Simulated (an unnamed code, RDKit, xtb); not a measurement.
# C5H12BP: which of the isomers drawn lies lowest?, part 2 of 2

Which of a sample of isomers of C5H12BP is the most stable in the gas at 298.15 K, and what are its properties? The sample is small against all isomers, and the most stable one of this formula need not be in it.

xtb, the unnamed code and PySCF; isolated molecules. Earlier steps stand in the parts before.

**7. Vibrations and thermal terms**

The lowest few in one piece go on as finalists. In this search the thermal terms come from GFN2-xTB at its own nearest minimum. The first, c121a:

start.xyz

```xyz
19
c121a
C      1.274014    -0.446682     0.282616
C      0.356855    -0.210611    -0.906452
C      0.452750     1.170691    -1.577073
C     -0.771424     1.264641    -2.487378
C     -1.914925     0.638412    -1.674189
B     -1.199769    -0.444336    -0.780936
P     -2.036427    -1.653033     0.418146
H      1.041520     0.250897     1.103421
H      1.170674    -1.467640     0.682357
H      2.334309    -0.301319     0.019598
H      0.598063    -0.963895    -1.694377
H      0.395841     1.951817    -0.796418
H      1.403819     1.329444    -2.112041
H     -0.596841     0.665112    -3.398122
H     -0.978980     2.292910    -2.823489
H     -2.298172     1.381100    -0.942528
H     -2.791625     0.320607    -2.259285
H     -1.154261    -2.765486     0.323547
H     -3.079825    -2.169363    -0.399638
```

Launch:

```console
$ xtb start.xyz --gfn 2 --ohess tight
```

The log of the run, cut to the lines that bear on the results:

```text
* xtb version 6.7.1
[...]
          :  # basis functions                  46          :
[...]
          :  # electrons                        40          :
[...]
          :  Hamiltonian                  GFN2-xTB          :
[...]
          :  net charge                          0          :
          :  unpaired electrons                  0          :
[...]
   *** convergence criteria satisfied after 12 iterations ***
[...]
   *** GEOMETRY OPTIMIZATION CONVERGED AFTER 11 ITERATIONS ***
[...]
   *** convergence criteria satisfied after 3 iterations ***
[...]
         ::                     SUMMARY                     ::
         :::::::::::::::::::::::::::::::::::::::::::::::::::::
         :: total energy             -20.558353798201 Eh    ::
         :: gradient norm              0.000247013672 Eh/a0 ::
         :: HOMO-LUMO gap              3.518135514456 eV    ::
         ::.................................................::
         :: SCC energy               -20.829426001581 Eh    ::
         :: -> isotropic ES            0.023488008711 Eh    ::
         :: -> anisotropic ES          0.004887101533 Eh    ::
         :: -> anisotropic XC          0.010135555055 Eh    ::
         :: -> dispersion             -0.013322039161 Eh    ::
         :: repulsion energy           0.271072203381 Eh    ::
         :: add. restraining           0.000000000000 Eh    ::
         :: total charge               0.000000000000 e     ::
         :::::::::::::::::::::::::::::::::::::::::::::::::::::
[...]
        20        2.0000           -0.3758913             -10.2285 (HOMO)
        21                         -0.2466017              -6.7104 (LUMO)
[...]
molecular dipole:
                 x           y           z       tot (Debye)
 q only:        0.032      -0.034      -0.197
   full:        0.164       0.040      -0.542       1.442
molecular quadrupole (traceless):
[...]
          | TOTAL ENERGY              -20.558353798215 Eh   |
          | TOTAL ENTHALPY            -20.389579202819 Eh   |
          | TOTAL FREE ENERGY         -20.432609644084 Eh   |
          | GRADIENT NORM               0.000246996331 Eh/α |
[...]
```

**8. Zero-point energy and free-energy terms**

As xtb prints them, at 298.15 K, with its own treatment of low modes:

```tsv
label	SMILES	spin	lowest mode (cm⁻¹)	zero-point (kcal/mol)	G − E (kcal/mol)
c121a	C[C@@H]1CCCB1P	singlet	73	99.8	78.9
c239a	CB(C)[P@@]1C[C@H]1C	singlet	53	99.5	77.3
c022a	[BH3-][P@@H+]1CC=C(C)C1	singlet	65	95.9	74.8
```

**9. Last filter: a higher level**

Single points at CCSD(T)/def2-SVP + MP2/def2-TZVPP - MP2/def2-SVP on the refined geometries decide the order.

c121a, CCSD(T)/def2-SVP:

input.yaml

```yaml
crystal:
  periodic: [false, false, false]
  atoms:
    - {symbol: C, position_ang: [1.274014, -0.446682, 0.282616]}
    - {symbol: C, position_ang: [0.356855, -0.210611, -0.906452]}
    - {symbol: C, position_ang: [0.452750, 1.170691, -1.577073]}
    - {symbol: C, position_ang: [-0.771424, 1.264641, -2.487378]}
    - {symbol: C, position_ang: [-1.914925, 0.638412, -1.674189]}
    - {symbol: B, position_ang: [-1.199769, -0.444336, -0.780936]}
    - {symbol: P, position_ang: [-2.036427, -1.653033, 0.418146]}
    - {symbol: H, position_ang: [1.041520, 0.250897, 1.103421]}
    - {symbol: H, position_ang: [1.170674, -1.467640, 0.682357]}
    - {symbol: H, position_ang: [2.334309, -0.301319, 0.019598]}
    - {symbol: H, position_ang: [0.598063, -0.963895, -1.694377]}
    - {symbol: H, position_ang: [0.395841, 1.951817, -0.796418]}
    - {symbol: H, position_ang: [1.403819, 1.329444, -2.112041]}
    - {symbol: H, position_ang: [-0.596841, 0.665112, -3.398122]}
    - {symbol: H, position_ang: [-0.978980, 2.292910, -2.823489]}
    - {symbol: H, position_ang: [-2.298172, 1.381100, -0.942528]}
    - {symbol: H, position_ang: [-2.791625, 0.320607, -2.259285]}
    - {symbol: H, position_ang: [-1.154261, -2.765486, 0.323547]}
    - {symbol: H, position_ang: [-3.079825, -2.169363, -0.399638]}
basis:
  gaussian:
    orbitals: def2-SVP
correlation:
  method: ccsd_t
  frozen_orbitals: {H: 0, C: 1, P: 5, B: 1}
```

Launch:

```console
$ dft run input.yaml --threads 4 --pin off --max-ram 7830MiB --events-out events.jsonl --progress --plain --runs-dir runs
```

The log of the run, cut to the lines that bear on the results:

```text
Warning: RAYON_NUM_THREADS=4 ignored (pool sized by the plan → 4); use --threads N
Functional definition: HF
  name "HF"
[...]
1660 factors; integrals over basis functions are off by at most 1.5e-3 eV
[...]
mean field -15278.92944971 eV, -561.4903008466 hartree, gradient 2.1e-6 eV, S^2 0.000000; 0 other end points of the search recorded, 0 dependent functions left out
11 core orbitals not correlated: weight in the atoms' cores, before any rotation towards them, 1.000 or more for the frozen orbitals, at most 0.000 for the correlated occupied ones
reference -15278.92944971 eV, -561.4903008466 hartree; 20, 20 occupied and 131, 131 virtual orbitals, 1660 factors
second order -24.82816727 eV of doubles, -0.00000000 eV of singles
cycle   1  -26.42425589 eV  change    -1.6e0 eV  update   1.1e-1
[...]
cycle   9  -27.25671667 eV  change   -7.5e-7 eV  update   3.6e-5
perturbative correction -0.90965301 eV, -0.0334291315 hartree
Total energy: -15307.09581939 eV, -562.5253958405 hartree
```

Wall time 41 s (4 threads of Arm Neoverse V1, shared host); peak memory 1.7 GiB.

**10. c121a at MP2/def2-TZVPP**

Edit input.yaml of step 9 so:

```diff
@@ -1 +1,4 @@
+basis:
+  gaussian:
+    orbitals: def2-TZVPP
 crystal:
@@ -22,7 +25,4 @@
     - {symbol: H, position_ang: [-3.079825, -2.169363, -0.399638]}
-basis:
-  gaussian:
-    orbitals: def2-SVP
 correlation:
-  method: ccsd_t
+  method: mp2
   frozen_orbitals: {H: 0, C: 1, P: 5, B: 1}
```

Launch:

```console
$ dft run input.yaml --threads 4 --pin off --max-ram 7830MiB --events-out events.jsonl --progress --plain --runs-dir runs
```

The log of the run:

```text
Warning: RAYON_NUM_THREADS=4 ignored (pool sized by the plan → 4); use --threads N
[... 2 set-up lines as earlier in the session ...]
  exchange = exact_x
  correlation = 0
2302 factors; integrals over basis functions are off by at most 9.3e-4 eV
mean field evaluation 1: about -15281.8724 eV, gradient 4.6e1 eV
mean field evaluation 2: about -15282.2262 eV, gradient 4.5e1 eV
mean field evaluation 4: about -15288.3481 eV, gradient 5.8e0 eV
mean field evaluation 8: about -15288.4811 eV, gradient 3.5e-1 eV
mean field evaluation 16: about -15288.4820 eV, gradient 2.4e-6 eV
mean field -15288.48203795 eV, -561.8413519895 hartree, gradient 2.4e-6 eV, S^2 0.000000; 0 other end points of the search recorded, 0 dependent functions left out
11 core orbitals not correlated: weight in the atoms' cores, before any rotation towards them, 1.000 or more for the frozen orbitals, at most 0.000 for the correlated occupied ones
reference -15288.48203795 eV, -561.8413519895 hartree; 20, 20 occupied and 365, 365 virtual orbitals, 2302 factors
second order -30.39074825 eV of doubles, -0.00000000 eV of singles
Total energy: -15318.87278620 eV, -562.9581913881 hartree
```

Wall time 12 s (4 threads of Arm Neoverse V1, shared host); peak memory 1.7 GiB.

**11. c239a at CCSD(T)/def2-SVP**

input.yaml

```yaml
crystal:
  periodic: [false, false, false]
  atoms:
    - {symbol: C, position_ang: [1.584903, -0.309906, -0.215693]}
    - {symbol: C, position_ang: [-0.613500, -1.871021, 0.202535]}
    - {symbol: C, position_ang: [-0.566472, 2.144542, -1.292090]}
    - {symbol: C, position_ang: [-1.723032, 1.249434, -1.635736]}
    - {symbol: C, position_ang: [-1.558998, 0.162405, -2.665003]}
    - {symbol: B, position_ang: [0.036324, -0.460178, -0.017291]}
    - {symbol: P, position_ang: [-1.124372, 1.086246, 0.124428]}
    - {symbol: H, position_ang: [1.995557, 0.665756, 0.083062]}
    - {symbol: H, position_ang: [2.170341, -1.122130, 0.244646]}
    - {symbol: H, position_ang: [1.755321, -0.396811, -1.307634]}
    - {symbol: H, position_ang: [-1.678993, -1.941006, -0.062192]}
    - {symbol: H, position_ang: [-0.052667, -2.689230, -0.276937]}
    - {symbol: H, position_ang: [-0.550063, -2.058449, 1.293448]}
    - {symbol: H, position_ang: [0.394555, 1.913816, -1.766105]}
    - {symbol: H, position_ang: [-0.756654, 3.219229, -1.201788]}
    - {symbol: H, position_ang: [-2.695538, 1.755032, -1.690739]}
    - {symbol: H, position_ang: [-2.297294, -0.642213, -2.528376]}
    - {symbol: H, position_ang: [-0.557870, -0.295824, -2.612515]}
    - {symbol: H, position_ang: [-1.685327, 0.565861, -3.683917]}
basis:
  gaussian: {orbitals: def2-SVP}
correlation: {method: ccsd_t, frozen_orbitals: {H: 0, C: 1, P: 5, B: 1}}
```

Launch:

```console
$ dft run input.yaml --threads 4 --pin off --max-ram 7830MiB --events-out events.jsonl --progress --plain --runs-dir runs
```

The log of the run, cut to the lines that bear on the results:

```text
Warning: RAYON_NUM_THREADS=4 ignored (pool sized by the plan → 4); use --threads N
[... 2 set-up lines as earlier in the session ...]
[...]
1661 factors; integrals over basis functions are off by at most 1.4e-3 eV
[...]
mean field -15278.15177866 eV, -561.4617219626 hartree, gradient 2.2e-6 eV, S^2 0.000000; 0 other end points of the search recorded, 0 dependent functions left out
11 core orbitals not correlated: weight in the atoms' cores, before any rotation towards them, 1.000 or more for the frozen orbitals, at most 0.000 for the correlated occupied ones
reference -15278.15177866 eV, -561.4617219626 hartree; 20, 20 occupied and 131, 131 virtual orbitals, 1661 factors
second order -24.97733863 eV of doubles, -0.00000000 eV of singles
cycle   1  -26.46097977 eV  change    -1.5e0 eV  update   1.1e-1
[...]
cycle  10  -27.30513110 eV  change    1.4e-5 eV  update   2.5e-5
perturbative correction -0.94241658 eV, -0.0346331705 hartree
Total energy: -15306.39932634 eV, -562.4998001930 hartree
```

Run time: 43 s. Hardware: 4 threads of Arm Neoverse V1, shared host; peak memory 1.7 GiB.

**12. Free energies and the winner**

Energies in kcal/mol from c121a; G adds the thermal terms to the CCSD(T)/def2-SVP + MP2/def2-TZVPP - MP2/def2-SVP energy. The columns left of the relaxed level are at the tight-binding geometries.

```tsv
label	SMILES	spin	GFN2-xTB	HF/STO-3G	r2SCAN-D4/def2-SVP	PBE0-D3(BJ)/def2-SVP	HF/def2-SVP	MP2/def2-SVP	CCSD(T)/def2-SVP + MP2/def2-TZVPP - MP2/def2-SVP	G	share at equilibrium	T1
c121a	C[C@@H]1CCCB1P	singlet	0.0	0.0	0.0	0.0	0.0	0.0	0.0	0.0	100.0 %	0.011
c022a	[BH3-][P@@H+]1CC=C(C)C1	singlet	-4.4	30.5	15.3	16.4	22.6	17.8	12.1	8.0	< 0.1 %	0.010
c239a	CB(C)[P@@]1C[C@H]1C	singlet	21.3	30.3	11.3	14.5	17.9	14.5	11.0	9.4	< 0.1 %	0.011
```

Lowest found: c121a, `C[C@@H]1CCCB1P`, a singlet. Some bond lengths: C1–C2 1.520 Å, C2–C3 1.538 Å, C3–C4 1.528 Å, C4–C5 1.537 Å, C2–B6 1.579 Å, C5–B6 1.575 Å, B6–P7 1.897 Å, C1–H8 1.102 Å, C1–H9 1.101 Å, C1–H10 1.102 Å, C2–H11 1.116 Å, C3–H12 1.106 Å, C3–H13 1.103 Å, C4–H14 1.104 Å, C4–H15 1.102 Å, C5–H16 1.111 Å. Some angles: C1–C2–C3 116.3°, C1–C2–B6 120.6°, C3–C2–B6 103.2°, C2–C3–C4 105.4°, C3–C4–C5 104.8°, C4–C5–B6 104.0°, C2–B6–C5 107.5°, C2–B6–P7 125.4°, C5–B6–P7 126.6°, C1–C2–H11 108.5°.

```xyz
19

C     1.2740   -0.4467    0.2826
C     0.3569   -0.2106   -0.9065
C     0.4527    1.1707   -1.5771
C    -0.7714    1.2646   -2.4874
C    -1.9149    0.6384   -1.6742
B    -1.1998   -0.4443   -0.7809
P    -2.0364   -1.6530    0.4181
H     1.0415    0.2509    1.1034
H     1.1707   -1.4676    0.6824
H     2.3343   -0.3013    0.0196
H     0.5981   -0.9639   -1.6944
H     0.3958    1.9518   -0.7964
H     1.4038    1.3294   -2.1120
H    -0.5968    0.6651   -3.3981
H    -0.9790    2.2929   -2.8235
H    -2.2982    1.3811   -0.9425
H    -2.7916    0.3206   -2.2593
H    -1.1543   -2.7655    0.3235
H    -3.0798   -2.1694   -0.3996
```

**13. Summary of results**

What follows sums up all 2 parts.

| quantity | value |
| --- | --- |
| lowest structure found | C[C@@H]1CCCB1P, singlet |
| next finalist | [BH3-][P@@H+]1CC=C(C)C1, singlet, 8.0 kcal/mol higher in G |
| share at equilibrium, among the finalists | 100.0 % |
| funnel | 39 starts, 32 minima at GFN2-xTB, 12 screening runs, 3 relaxed, 3 ranked |

What this shows: The search ends on `C[C@@H]1CCCB1P`. The margin of 8.0 kcal/mol over the next finalist is beyond the usual error of the last level; it says nothing of structures that weren't ranked. HF/STO-3G, r2SCAN-D4/def2-SVP, PBE0-D3(BJ)/def2-SVP, HF/def2-SVP and MP2/def2-SVP already put its bonding pattern lowest among the structures in one piece; GFN2-xTB favours the singlet [BH3-][P@@H+]1CC=C(C)C1. 3 minima inside the window were never screened. Lowest found is not proven lowest: the search is finite, and each finalist counts with one conformer. Only 14 drawn patterns were tried, so whole families of isomers are missing, and the result ranks this sample alone. The lowest isomer need not be the one that is made and kept in a bottle, which depends on barriers.
